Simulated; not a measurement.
This was printed by a script on the DFT code, driven from Python, for a ladder of methods at one geometry of C₂H₈SiSn, SMILES C1[CH2][SnH2][SiH2]1. What did the script look like? Settings (for the species named): PBE0, def2-SVP basis, multiplicity 1. The script varies functional: pbe0, blyp, b3lyp, cam_b3lyp.

```yaml
atoms:
  - { symbol: C, position_ang: [-1.1500, -0.0974, 0.4318] }
  - { symbol: C, position_ang: [-0.0087, 0.7526, 0.9649] }
  - { symbol: Sn, position_ang: [1.5760, 0.2246, -0.3801] }
  - { symbol: Si, position_ang: [-0.3723, -0.9438, -1.0372] }
  - { symbol: H, position_ang: [-2.0130, 0.6108, 0.0609] }
  - { symbol: H, position_ang: [-1.5714, -0.7615, 1.1726] }
  - { symbol: H, position_ang: [-0.1765, 1.8491, 0.9167] }
  - { symbol: H, position_ang: [0.2782, 0.4712, 1.9995] }
  - { symbol: H, position_ang: [2.0554, 1.5402, -1.4094] }
  - { symbol: H, position_ang: [2.7986, -0.8177, 0.4108] }
  - { symbol: H, position_ang: [-0.3790, -2.4058, -0.7923] }
  - { symbol: H, position_ang: [-0.9604, -0.4776, -2.3042] }
```

```console
$ python c2h8sisn_methods.py
functional    E (Ha)        dipole (D)   HOMO (eV)  LUMO (eV)
pbe0          -584.381653     0.538      -6.753      0.076
blyp          -584.462687     0.620      -5.514     -0.603
b3lyp         -584.688119     0.521      -6.542     -0.129
cam_b3lyp     -584.525138     0.425      -7.979      1.062
```

The script that was run (others could print the same):

The script, `c2h8sisn_methods.py`:
```python
from pathlib import Path

import dft as az
import numpy as np


def main() -> None:
    geometry_ang = [
        ('C', (-1.15, -0.0974, 0.4318)),
        ('C', (-0.0087, 0.7526, 0.9649)),
        ('Sn', (1.576, 0.2246, -0.3801)),
        ('Si', (-0.3723, -0.9438, -1.0372)),
        ('H', (-2.013, 0.6108, 0.0609)),
        ('H', (-1.5714, -0.7615, 1.1726)),
        ('H', (-0.1765, 1.8491, 0.9167)),
        ('H', (0.2782, 0.4712, 1.9995)),
        ('H', (2.0554, 1.5402, -1.4094)),
        ('H', (2.7986, -0.8177, 0.4108)),
        ('H', (-0.379, -2.4058, -0.7923)),
        ('H', (-0.9604, -0.4776, -2.3042)),
    ]
    mol = az.Crystal.molecule()
    for symbol, xyz in geometry_ang:
        mol = mol.atom(symbol, xyz)

    setup = mol.calculation().basis(gaussian='def2-SVP')

    print('functional    E (Ha)        dipole (D)   HOMO (eV)  LUMO (eV)')
    for name in ['pbe0', 'blyp', 'b3lyp', 'cam_b3lyp']:
        rep = setup.functional(name).forces().orbitals().run(runs_dir='runs').report
        lines = Path(rep['orbitals_path']).read_text().splitlines()
        field_of = lambda key: [line.split('=')[1].strip() for line in lines if line.startswith(key)]
        orbitals = [(27.211386 * float(e), s, float(n)) for e, s, n in zip(field_of('Ene='), field_of('Spin='), field_of('Occup='))]
        homo = max(e for e, _, n in orbitals if n > 0.5)
        lumo = min(e for e, _, n in orbitals if n < 0.5)
        dipole = 4.803205 * np.linalg.norm(rep['charge_distribution']['dipole_moment_e_ang'])
        print(f'{name:10s} {rep["free_energy_ev"] / 27.211386246:14.6f} {dipole:9.3f} {homo:11.3f} {lumo:10.3f}')


if __name__ == '__main__':
    main()
```

Caveats:
- Total energies depend on the basis set; only differences at equal settings carry meaning.
- The geometry is a force-field or estimated start, not a minimum of this method, and the basis set is short of its limit. A lower total doesn't mark the better method: functionals have no common bound, and MP2 and coupled cluster aren't variational.
- def2 sets replace the cores of elements past krypton by effective core potentials.
- b3lyp holds the VWN-RPA fit, as in Gaussian; the form of ORCA and Turbomole is b3lyp5.
- Levels such as HOMO and LUMO are orbital energies: with these approximate functionals they aren't the ionisation energy and electron affinity, and their gap isn't the fundamental gap.
- The whole script took 18 s on 1 thread of Intel(R) Xeon(R) Platinum 8488C (Sapphire Rapids), with other jobs on the host, peak memory 0.38 GiB.
